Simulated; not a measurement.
**LuCd3 (AuCu3 type): from the first guess to the electronic structure**

Aim: bring LuCd3 (AuCu3 type) to zero pressure, then compute its bands, density of states and charges. The cell was built by placing the elements on the sites of a structure type; the runs don't test whether it is the stable form.

Method: DFT PBE, scalar-relativistic, plane waves, PAW.

## 1. The system as given

The structure is cubic, space group Pm-3m (No. 221). Conventional cell: a = 4.435 Å, b = 4.435 Å, c = 4.435 Å, α = 90.00°, β = 90.00°, γ = 90.00°. Lu (site symmetry m-3m) has 12 Cd at 3.14 Å in its first shell of neighbours. Cd (site symmetry 4/mmm) is surrounded by 4 Lu at 3.14 Å and 8 Cd at 3.14 Å.

As a file:

```xyz
4
Lattice="4.4348 0.0000 0.0000 0.0000 4.4348 0.0000 0.0000 0.0000 4.4348" Properties=species:S:1:pos:R:3 pbc="T T T"
Lu    0.0000    0.0000    0.0000
Cd    0.0000    2.2174    2.2174
Cd    2.2174    2.2174    0.0000
Cd    2.2174    0.0000    2.2174
```

## 2. At the starting volume

Input file input.yaml:

```yaml
crystal:
  lattice:
    - [4.4347794605, 0.0, 0.0]
    - [0.0, 4.4347794605, 0.0]
    - [0.0, 0.0, 4.4347794605]
  atoms:
    - { symbol: Lu, position: [0.0, 0.0, 0.0] }
    - { symbol: Cd, position: [0.0, 0.5, 0.5] }
    - { symbol: Cd, position: [0.5, 0.5, 0.0] }
    - { symbol: Cd, position: [0.5, 0.0, 0.5] }
basis:
  ecutwfc: 420
  ecutrho_ratio: 4
kpoints:
  mp_grid: { grid: [8, 8, 8] }
hamiltonian:
  xc: pbe
scf:
  occupations: { method: gaussian, width: 0.05 }
output:
  forces: true
  stress: true
  eigenvalues: true
```

On the command line:

```
> dft run input.yaml --threads 2 --pin off --max-ram 2662MiB --backend cpu --events-out ev --progress --plain --runs-dir out
```

Further steps of the session: Next volume: 22.521 Å³/atom; A step to a new volume; Bands and density of states at the final cell.

**Question.** What will these runs give? Wanted: space group; conventional cell; volume; pressure; gap; states at the Fermi level; Bader charges.

As calculated:

| quantity | value |
| --- | --- |
| space group | Pm-3m (No. 221) |
| conventional cell | a = 4.545 Å, b = 4.545 Å, c = 4.545 Å, α = 90.00°, β = 90.00°, γ = 90.00° |
| volume | 23.479 Å³/atom |
| pressure | 0.01 GPa |
| gap | none (metal) |
| states at the Fermi level | about 2.7 (mean within 0.5 eV; 3.5 at the level itself) per eV per cell |
| Bader charges | Lu +1.37; Cd -0.46 e |

**Reading.** From the first run shown, the volume went from 21.80 to 23.48 Å³/atom (+7.7 %) in 3 runs, where the pressure is zero within 0.01 GPa. There is no gap at this level of theory; the largest share of the states at the Fermi level is Lu 5d (90 % of the projected weight). The Bader partition leaves Lu most positive, at +1.37 e. Spin–orbit coupling is left out, though the cell holds Lu; it splits the 4f levels.

Time and hardware: 4 timed runs behind this (PBE single point; inputs of 4 atoms) took 3.9 to 29 s of wall time each, on 2 threads of Arm Neoverse V2. The hosts were shared, so the times are rough. The program was a development build.
